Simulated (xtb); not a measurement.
# [CH12B4]+ (arachno-B4H10 (Me for H, site b on B)): levels of theory compared

Wanted: a comparison of 3 runs (GFN2-xTB, GFN0-xTB, GFN1-xTB) of [CH12B4]+ (arachno-B4H10 (Me for H, site b on B)). 

The calculation is run with xtb 6.7.1.

6 further runs of the same task are left out: 6 set aside as unsound or not needed.

## (1) The system as given

The species is [CH12B4]+ (17 atoms), meant as a doublet with charge +1. The coordinates come from a GFN2-xTB relaxation. That shape belongs to the parent species and isn't relaxed for this state.

Some bond lengths: B2–B4 1.651 Å, B4–C8 1.608 Å, B1–H5 1.176 Å, B2–H6 1.175 Å, B3–H7 1.176 Å, C8–H9 1.089 Å, C8–H10 1.089 Å, C8–H11 1.091 Å, B1–H12 1.322 Å, B2–H12 1.303 Å, B1–H13 1.307 Å, B4–H13 1.325 Å, B2–H14 1.304 Å, B3–H14 1.322 Å, B3–H15 1.307 Å, B4–H15 1.325 Å. Some angles: B2–B4–C8 133.1°, B1–H12–B2 107.0°, B1–H13–B4 107.0°, B2–H14–B3 107.1°, B3–H15–B4 107.0°, B2–B4–H13 102.9°, B2–B4–H15 102.9°, C8–B4–H13 107.5°, C8–B4–H15 107.5°, B4–B2–H6 132.4°.

## (2) Energy and gradient at GFN2-xTB (run 1)

File start.xyz:

```xyz
17
CH12B4
B     -0.36806     1.32723     1.20968
B     -0.87140    -0.64293     0.64159
B     -1.15307    -0.21728    -1.40717
B      0.50156    -0.09484    -0.09419
H      0.14318     1.45338     2.26100
H     -1.09954    -1.60517     1.27691
H     -1.17317    -1.14143    -2.13385
C      1.99691    -0.67567    -0.20173
H      2.00102    -1.66100    -0.66439
H      2.44292    -0.79268     0.78441
H      2.67491    -0.05032    -0.78391
H     -1.27525     0.37515     1.34798
H      0.58890     1.15599     0.33553
H     -1.77023    -0.59705    -0.30177
H      0.08987     0.17791    -1.32321
H     -0.98636     2.23837     0.78786
H     -1.74219     0.75034    -1.73473
```

On the command line:

```sh
$ xtb start.xyz --gfn 2 --chrg 1 --uhf 1 --grad > run.log 2> xtb.err
```

Standard output:

```text
* xtb version 6.7.1
[...]
          :  # basis functions                  32          :
[...]
          :  # electrons                        27          :
[...]
          :  Hamiltonian                  GFN2-xTB          :
[...]
          :  net charge                          1          :
          :  unpaired electrons                  1          :
[...]
   *** convergence criteria satisfied after 14 iterations ***
[...]
         ::                     SUMMARY                     ::
         :::::::::::::::::::::::::::::::::::::::::::::::::::::
         :: total energy             -12.664855761783 Eh    ::
         :: gradient norm              0.059677869006 Eh/a0 ::
         :: HOMO-LUMO gap              5.824411954251 eV    ::
         ::.................................................::
         :: SCC energy               -12.819027733598 Eh    ::
         :: -> isotropic ES            0.140668315451 Eh    ::
         :: -> anisotropic ES         -0.009990447814 Eh    ::
         :: -> anisotropic XC          0.008376458741 Eh    ::
         :: -> dispersion             -0.007350952793 Eh    ::
         :: repulsion energy           0.154171971815 Eh    ::
         :: add. restraining           0.000000000000 Eh    ::
         :: total charge               1.000000000335 e     ::
         :::::::::::::::::::::::::::::::::::::::::::::::::::::
[...]
        14        1.0000           -0.5706434             -15.5280 (HOMO)
        15                         -0.3566002              -9.7036 (LUMO)
[...]
          | TOTAL ENERGY              -12.664855761783 Eh   |
          | GRADIENT NORM               0.059677869006 Eh/α |
          | HOMO-LUMO GAP               5.824411954251 eV   |
           -------------------------------------------------
[...]
```

Standard error:

```text
normal termination of xtb
```

Run time: 0.034 s. Hardware: 1 thread of Intel Xeon Platinum 8375C at 2.90GHz (Ice Lake), shared host.

## (3) Energy and forces at GFN0-xTB (run 2)

File .CHRG:

```
1
```

File .UHF:

```
1
```

File coord:

```
$coord angs
    -0.3680600     1.3272300     1.2096800  B
    -0.8714000    -0.6429300     0.6415900  B
    -1.1530700    -0.2172800    -1.4071700  B
     0.5015600    -0.0948400    -0.0941900  B
     0.1431800     1.4533800     2.2610000  H
    -1.0995400    -1.6051700     1.2769100  H
    -1.1731700    -1.1414300    -2.1338500  H
     1.9969100    -0.6756700    -0.2017300  C
     2.0010200    -1.6610000    -0.6643900  H
     2.4429200    -0.7926800     0.7844100  H
     2.6749100    -0.0503200    -0.7839100  H
    -1.2752500     0.3751500     1.3479800  H
     0.5889000     1.1559900     0.3355300  H
    -1.7702300    -0.5970500    -0.3017700  H
     0.0898700     0.1779100    -1.3232100  H
    -0.9863600     2.2383700     0.7878600  H
    -1.7421900     0.7503400    -1.7347300  H
$end
```

On the command line:

```sh
$ xtb coord --grad --json --gfn 0 -P 1 > out.txt
```

Standard output:

```text
* xtb version 6.7.1
[...]
          :  # basis functions                  44          :
[...]
          :  # electrons                        27          :
[...]
 Zeroth order Hamiltonian       ...        0 min,  0.000 sec ( 10.096%)
[...]
         ::                     SUMMARY                     ::
         :::::::::::::::::::::::::::::::::::::::::::::::::::::
         :: total energy             -12.312249839798 Eh    ::
         :: gradient norm              0.071825277030 Eh/a0 ::
         :: HOMO-LUMO gap              4.937973973946 eV    ::
         ::.................................................::
         :: H0 energy                -13.763566422786 Eh    ::
         :: repulsion energy           0.192414390009 Eh    ::
         :: electrostat energy         1.275227584074 Eh    ::
         :: -> Gsolv                   0.000000000000 Eh    ::
         ::    -> Gsasa                0.000000000000 Eh    ::
         ::    -> Gshift               0.000000000000 Eh    ::
         :: dispersion energy         -0.003764509717 Eh    ::
         :: short-range corr.         -0.012560881378 Eh    ::
         :: add. restraining           0.000000000000 Eh    ::
         :: total charge               1.000000000000 e     ::
         :::::::::::::::::::::::::::::::::::::::::::::::::::::
[...]
        14        1.0000           -0.3742290             -10.1833 (HOMO)
        15                         -0.1927618              -5.2453 (LUMO)
[...]
          | TOTAL ENERGY              -12.312249839798 Eh   |
          | GRADIENT NORM               0.071825277030 Eh/α |
          | HOMO-LUMO GAP               4.937973973946 eV   |
           -------------------------------------------------
[...]
```

Standard error:

```text
normal termination of xtb
```

It took 0.034 s on 1 thread of Intel Xeon Platinum 8375C at 2.90GHz (Ice Lake), shared host.

## (4) Energy and forces at GFN1-xTB (run 3)

File coord:

```
$coord
     -0.695532597430      2.508101204387      2.285963898437  b
     -1.646707344999     -1.214961617306      1.212429384299  b
     -2.178986502522     -0.410599692359     -2.659165910790  b
      0.947811035067     -0.179221625660     -0.177993303679  b
      0.270570986524      2.746490155009      4.272670767779  h
     -2.077829463071     -3.033331683466      2.413010185796  h
     -2.216969997627     -2.156990090432     -4.032392091033  h
      3.773612995526     -1.276831250626     -0.381214451121  c
      3.781379769899     -3.138835093003     -1.255515139940  h
      4.616449744371     -1.497948104468      1.482320069418  h
      5.054847308023     -0.095091018591     -1.481375206355  h
     -2.409873240429      0.708930755653      2.547313021473  h
      1.112859714792      2.184504502806      0.634059806596  h
     -3.345249877596     -1.128260982708     -0.570262652628  h
      0.169829686820      0.336201174832     -2.500504505366  h
     -1.863950260286      4.229906265579      1.488839624548  h
     -3.292261957062      1.417937100352     -3.278164600172  h
$end
```

On the command line:

```sh
$ xtb coord --chrg 1 -u 1 --json --grad --gfn1 -P 1 | tee out.txt
```

Standard output:

```text
* xtb version 6.7.1
[...]
          :  # basis functions                  44          :
[...]
          :  # electrons                        27          :
[...]
          :  Hamiltonian                  GFN1-xTB          :
[...]
          :  net charge                          1          :
          :  unpaired electrons                  1          :
[...]
   *** convergence criteria satisfied after 11 iterations ***
[...]
         ::                     SUMMARY                     ::
         :::::::::::::::::::::::::::::::::::::::::::::::::::::
         :: total energy             -13.508089421079 Eh    ::
         :: gradient norm              0.062652608826 Eh/a0 ::
         :: HOMO-LUMO gap              6.429038177558 eV    ::
         ::.................................................::
         :: SCC energy               -13.683948474087 Eh    ::
         :: -> electrostatic           0.106113178679 Eh    ::
         :: repulsion energy           0.181855137130 Eh    ::
         :: dispersion energy         -0.005996084122 Eh    ::
         :: halogen bond corr.         0.000000000000 Eh    ::
         :: add. restraining           0.000000000000 Eh    ::
         :: total charge               1.000000000000 e     ::
         :::::::::::::::::::::::::::::::::::::::::::::::::::::
[...]
        14        1.0005           -0.6311922             -17.1756 (HOMO)
        15                         -0.3949294             -10.7466 (LUMO)
[...]
          | TOTAL ENERGY              -13.508089421079 Eh   |
          | GRADIENT NORM               0.062652608826 Eh/α |
          | HOMO-LUMO GAP               6.429038177558 eV   |
           -------------------------------------------------
[...]
```

Standard error:

```text
normal termination of xtb
```

Run time: 0.05 s. Hardware: 1 thread of Intel Xeon Platinum 8375C at 2.90GHz (Ice Lake), shared host.

## (5) The series

```csv
run,level,energy (Eh),HOMO energy (eV),LUMO energy (eV),dispersion energy (kJ/mol),wall time
1,GFN2-xTB,-12.664856,-15.53,-9.70,-19.30,0.034 s
2,GFN0-xTB,-12.312250,-10.18,-5.25,-9.88,0.034 s
3,GFN1-xTB,-13.508089,-17.18,-10.75,-15.74,0.05 s
```

## (6) Summary of results

| quantity | value |
| --- | --- |
| run 3: total energy | -13.50809 Eh |
| run 3: HOMO energy (partly filled) | -17.18 eV |
| run 3: LUMO energy | -10.75 eV |
| run 3: dispersion energy | -15.74 kJ/mol |
| run 3: largest force on an atom | 2.429 eV/Å |

Force-field and semi-empirical energies have zeros of their own, so their totals don't compare. All runs together took 0.12 s, the longest 0.05 s.
